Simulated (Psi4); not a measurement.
# ICl (iodine monochloride): revTPSSh-D3(BJ)/def2-TZVPP (density fitting, core potential), part 2 of 2

Psi4 1.11. The steps go on from the part before.

## 3. Energy and one-electron properties at revTPSSh-D3(BJ)/def2-TZVPP (density fitting, core potential, C-PCM dimethylsulfoxide)

Contents of calc.dat:

```
memory 1.6 GB

molecule {
  0 1
  Cl     0.000000     0.000000     0.000000
  I      0.000000     0.000000     2.306520
  symmetry c1
  no_reorient
  no_com
}

set globals {
  scf_type disk_df
  pcm      true
}

pcm = {
  Units = Angstrom
  Medium {
    SolverType = CPCM
    Solvent = DMSO
  }
  Cavity {
    Type = GePol
    RadiiSet = Bondi
    Scaling = True
    Area = 0.3
    Mode = Implicit
  }
}

energy_value, wavefunction = energy('revtpssh-d3bj2b/def2-TZVPP', return_wfn=True)
oeprop(wavefunction, 'LOWDIN_CHARGES', 'MAYER_INDICES')
```

The run is started by

```
psi4 -n 1 calc.dat calc.out
```

calc.out:

```text
Psi4 1.11 release

  PCM or DDX continuum solvation does not make use of molecular symmetry: further calculations in C1 point group.

   => Loading Basis Set <=

    Name: DEF2-TZVPP
    Role: ORBITAL
    Keyword: BASIS

    !!!  WARNING: ECP capability is in beta. Please check occupations closely.  !!!

   => REVTPSSH-D3(BJ): Empirical Dispersion <=

        s6 =       1.000000
        s8 =       1.407600
        a1 =       0.266000
        a2 =       5.376100

         ---------------------------------------------------------
                                   SCF
                              RKS Reference
                        1 Threads,   1525 MiB Core
         ---------------------------------------------------------

  ==> Geometry <==

    Molecular point group: c1
    Full point group: C_inf_v

    Geometry (in Angstrom), charge = 0, multiplicity = 1:

       Center              X                  Y                   Z               Mass
    ------------   -----------------  -----------------  -----------------  -----------------
         CL           0.000000000000     0.000000000000     0.000000000000    34.968852682000
         I            0.000000000000     0.000000000000     2.306520000000   126.904471900000

  Running in c1 symmetry.

  Rotational constants: A = ************  B =      0.02497  C =      0.02497 [cm^-1]
  Rotational constants: A = ************  B =    748.55863  C =    748.55863 [MHz]
  Nuclear repulsion =   97.506336183839736

  Charge       = 0
  Multiplicity = 1
  Electrons    = 42
  Nalpha       = 21
  Nbeta        = 21

  ==> Algorithm <==

  SCF Algorithm Type is DISK_DF.
  DIIS enabled.
  MOM disabled.
  Fractional occupation disabled.
  Guess Type is SAD.
  Energy threshold   = 1.00e-06
  Density threshold  = 1.00e-06
  Integral threshold = 1.00e-12

  ==> Primary Basis <==

  Basis Set: DEF2-TZVPP
    Blend: DEF2-TZVPP
    Number of shells: 30
    Number of basis functions: 92
    Number of Cartesian functions: 107
    Spherical Harmonics?: true
    Max angular momentum: 3

  Core potential: DEF2-TZVPP
    Number of shells: 4
    Number of ECP primitives: 29
    Number of ECP core electrons: 28
    Max angular momentum: 3

  ==> DFT Potential <==

   => LibXC <=

    Version 7.1.2

   => Composite Functional: REVTPSSH-D3BJ2B <=

    revTPSSh-d3bj2b Hyb-GGA Exchange-Correlation Functional

    Deriv               =              1
    GGA                 =           TRUE
    Meta                =           TRUE

    Exchange Hybrid     =           TRUE
    MP2 Hybrid          =          FALSE

   => Exchange Functionals <=

    0.9000   revised Tao, Perdew, Staroverov & Scuseria

   => Exact (HF) Exchange <=

    0.1000               HF

   => Correlation Functionals <=

    1.0000   revised TPSS correlation

   => LibXC Density Thresholds  <==

    XC_HYB_MGGA_XC_REVTPSSH:  1.00E-15

   => Molecular Quadrature <=

    Radial Scheme          =       TREUTLER
    Pruning Scheme         =           NONE
    Nuclear Scheme         =       TREUTLER

    Blocking Scheme        =         OCTREE
    BS radius alpha        =              1
    Pruning alpha          =              1
    Radial Points          =             75
    Spherical Points       =            302
    Total Points           =          41559
    Total Blocks           =            385
    Max Points             =            256
    Max Functions          =             87
    Weights Tolerance      =       1.00E-15

   => Loading Basis Set <=

    Name: (DEF2-TZVPP AUX)
    Role: JKFIT
    Keyword: DF_BASIS_SCF

  **PSI4:PCMSOLVER Interface Active**

-----------------------------------------------------------------------
   PCMSolver: An Open Source API for the Polarizable Continuum Model
                   PCMSolver undefined+0c386ac

 Source repository:
 Documentation:
 PCMSolver initialized on: Tuesday, 08 December 2026 08:09 PM
-----------------------------------------------------------------------

~~~~~~~~~~ PCMSolver ~~~~~~~~~~
Using CODATA 2010 set of constants.
Input parsing done API-side
========== Cavity
Atomic radii set:
Cavity type: GePol
Average tesserae area = 0.3 Ang^2
Solvent probe radius = 2.455 Ang
Number of spheres = 2 [initial = 2; added = 0]
Number of finite elements = 336 (0 pruned)
Number of irreducible finite elements = 336
============ Spheres list (in Angstrom)
 Sphere   on   Radius   Alpha       X            Y            Z
-------- ---- -------- ------- -----------  -----------  -----------
   1      Cl    1.7500   1.20     0.000000     0.000000     0.000000
   2      I    1.9800   1.20     0.000000     0.000000     2.306520
========== Static solver
Solver Type: C-PCM
PCM matrix hermitivitized
Correction = 0.00
============ Medium
Medium initialized from solvent built-in data.
Solvent name:          Dimethylsulfoxide
Static  permittivity = 46.70
Optical permittivity = 2.18
Solvent radius =       2.46 Ang
.... Inside
Green's function type: vacuum
.... Outside
Green's function type: uniform dielectric
Permittivity = 46.7

  ==> Integral Setup <==

  ==> DiskDFJK: Density-Fitted J/K Matrices <==

    J tasked:                  Yes
    K tasked:                  Yes
    wK tasked:                  No
    Integrals threads:           1
    Memory [MiB]:              925
    Algorithm:                Core
    Integral Cache:           NONE
    Schwarz Cutoff:          1E-12
    Fitting Condition:       1E-10

   => Auxiliary Basis Set <=

  Basis Set: (DEF2-TZVPP AUX)
    Blend: DEF2-UNIVERSAL-JKFIT
    Number of shells: 84
    Number of basis functions: 346
    Number of Cartesian functions: 464
    Spherical Harmonics?: true
    Max angular momentum: 5

  Cached 100.0% of DFT collocation blocks in 0.213 [GiB].

  Minimum eigenvalue in the overlap matrix is 5.4709675900E-03.
  Reciprocal condition number of the overlap matrix is 1.4359303705E-03.
    Using symmetric orthogonalization.

  ==> Pre-Iterations <==

  SCF Guess: Superposition of Atomic Densities via on-the-fly atomic UHF (no occupation information).

   -------------------------
    Irrep   Nso     Nmo
   -------------------------
     A         92      92
   -------------------------
    Total      92      92
   -------------------------

  ==> Iterations <==

                           Total Energy        Delta E     RMS |[F,P]|

   @DF-RKS iter SAD:  -755.28065381559065   -7.55281e+02   0.00000e+00
   @DF-RKS iter   1:  -757.31583193248116   -2.03518e+00   8.47389e-03 ADIIS/DIIS
   @DF-RKS iter   2:  -757.27481923057007    4.10127e-02   9.20255e-03 ADIIS/DIIS
   @DF-RKS iter   3:  -757.54123072388290   -2.66411e-01   1.28229e-03 ADIIS/DIIS
   @DF-RKS iter   4:  -757.54550945424205   -4.27873e-03   4.94839e-04 ADIIS/DIIS
   @DF-RKS iter   5:  -757.54656815578028   -1.05870e-03   1.36641e-04 ADIIS/DIIS
   @DF-RKS iter   6:  -757.54662206373382   -5.39080e-05   2.20388e-05 DIIS
   @DF-RKS iter   7:  -757.54662449452178   -2.43079e-06   3.44423e-06 DIIS
   @DF-RKS iter   8:  -757.54662453681226   -4.22905e-08   8.80933e-07 DIIS
  Energy and wave function converged.

  ==> Post-Iterations <==

   Electrons on quadrature grid:
      Ntotal   =   41.9999973453 ; deviation = -2.655e-06

    Orbital Energies [Eh]
    ---------------------

    Doubly Occupied:

       1A   -101.443264     2A     -9.414771     3A     -7.145309
       4A     -7.133624     5A     -7.133624     6A     -6.792801
       7A     -4.837266     8A     -4.816857     9A     -4.816857
      10A     -1.910879    11A     -1.904817    12A     -1.904817
      13A     -1.887878    14A     -1.887877    15A     -0.835333
      16A     -0.672536    17A     -0.408660    18A     -0.354197
      19A     -0.354197    20A     -0.261420    21A     -0.261420

    Virtual:

      22A     -0.134429    23A      0.141433    24A      0.159584
      25A      0.159584    26A      0.188987    27A      0.188992
      28A      0.189947    29A      0.189947    30A      0.204208
      31A      0.307497    32A      0.350579    33A      0.350579
      34A      0.402752    35A      0.402762    36A      0.404955
      37A      0.490929    38A      0.490929    39A      0.496938
      40A      0.821681    41A      0.821682    42A      0.833524
      43A      0.838611    44A      0.838611    45A      0.879389
      46A      0.879389    47A      1.000813    48A      1.129902
      49A      1.129902    50A      1.320350    51A      1.328820
      52A      1.328843    53A      1.355507    54A      1.355923
      55A      1.355923    56A      1.724417    57A      1.724636
      58A      1.797630    59A      1.797630    60A      1.858970
      61A      2.075351    62A      2.075390    63A      2.093518
      64A      2.093518    65A      2.151964    66A      2.151964
      67A      2.217087    68A      2.233085    69A      2.233085
      70A      2.523462    71A      2.997874    72A      2.997882
      73A      3.001745    74A      3.001745    75A      3.114488
      76A      3.114488    77A      3.403406    78A      4.037101
      79A      8.017290    80A      8.017463    81A      8.070922
      82A      8.070922    83A      8.155427    84A     10.706436
      85A     10.706436    86A     10.895586    87A     24.634188
      88A     34.351586    89A     34.351586    90A     34.434681
      91A     42.408560    92A    118.094009

    Final Occupation by Irrep:
              A
    DOCC [    21 ]
    NA   [    21 ]
    NB   [    21 ]

  @DF-RKS Final Energy:  -757.54662453681226

   => Energetics <=

    Nuclear Repulsion Energy =             97.5063361838397356
    One-Electron Energy =               -1347.1428655762779272
    Two-Electron Energy =                 537.3034010011978125
    DFT Exchange-Correlation Energy =     -45.2082881392891807
    Empirical Dispersion Energy =          -0.0025805001625829
    VV10 Nonlocal Energy =                  0.0000000000000000
    PCM Polarization Energy =              -0.0026275061201413
    Total Energy =                       -757.5466245368122600

Computation Completed

Properties will be evaluated at   0.000000,   0.000000,   0.000000 [a0]

Properties computed using the SCF density matrix

 Multipole Moments:

 ------------------------------------------------------------------------------------
     Multipole            Electronic (a.u.)      Nuclear  (a.u.)        Total (a.u.)
 ------------------------------------------------------------------------------------

 L = 1.  Multiply by 2.5417464519 to convert [e a0] to [Debye]
 Dipole X            :          0.0000000            0.0000000            0.0000000
 Dipole Y            :          0.0000000            0.0000000            0.0000000
 Dipole Z            :       -108.3788964          108.9672776            0.5883812
 Magnitude           :                                                    0.5883812

 ------------------------------------------------------------------------------------

	total time  =          5 seconds =       0.08 minutes

Properties will be evaluated at   0.000000,   0.000000,   0.000000 [a0]
OEProp: No title given, name of density matrix used for the following properties is 'SCF density'
  Lowdin Charges: (a.u.)
   Center  Symbol    Alpha    Beta     Spin     Total
       1    CL     8.53600  8.53600  0.00000 -0.07199
       2     I    12.46400 12.46400  0.00000  0.07199

  Total alpha = 21.00000, Total beta = 21.00000, Total charge =  0.00000

  Mayer Bond Indices:

  Irrep: 1 Size: 2 x 2

                 1                   2

    1     0.00000000000000     1.07346165856246
    2     1.07346165856246     0.00000000000000

  Atomic Valences:

 #  #
 Irrep: 1
      1:    1.073461658562465
      2:    1.073461658562465

    Psi4 run time: 0:00:05.22
```

Run time: 6.3 s. Hardware: 1 thread of Intel Xeon 6975P-C (Granite Rapids), shared host; peak memory 0.47 GiB.

Atomic charges (e):

```
atom  Löwdin
 Cl1  -0.072
  I2  +0.072
```

## 4. Summary of results

This closing draws on all 2 parts.

At revTPSSh-D3(BJ)/def2-TZVPP (density fitting, core potential):

| quantity | value |
| --- | --- |
| gas phase: total energy | -757.54436 Eh |
| gas phase: dipole moment | 1.05 D |
| gas phase: HOMO energy | -7.19 eV |
| gas phase: LUMO energy | -3.83 eV |
| gas phase: HOMO–LUMO gap | 3.37 eV |
| gas phase: dispersion energy | -6.78 kJ/mol |
| C-PCM, dimethylsulfoxide: total energy | -757.54662 Eh |
| C-PCM, dimethylsulfoxide: dipole moment | 1.50 D |
| C-PCM, dimethylsulfoxide: HOMO energy | -7.11 eV |
| C-PCM, dimethylsulfoxide: LUMO energy | -3.66 eV |
| C-PCM, dimethylsulfoxide: HOMO–LUMO gap | 3.46 eV |
| C-PCM, dimethylsulfoxide: dispersion energy | -6.78 kJ/mol |
| C-PCM, dimethylsulfoxide: solvent term in the energy | -6.9 kJ/mol |
| energy change from gas to solvent at fixed shape | -0.062 eV |

In words: The solvent model (C-PCM, dimethylsulfoxide) lowers the energy by 0.06 eV (−5.9 kJ/mol) at the same shape. It holds the electrostatic part alone, without cavity or dispersion terms.
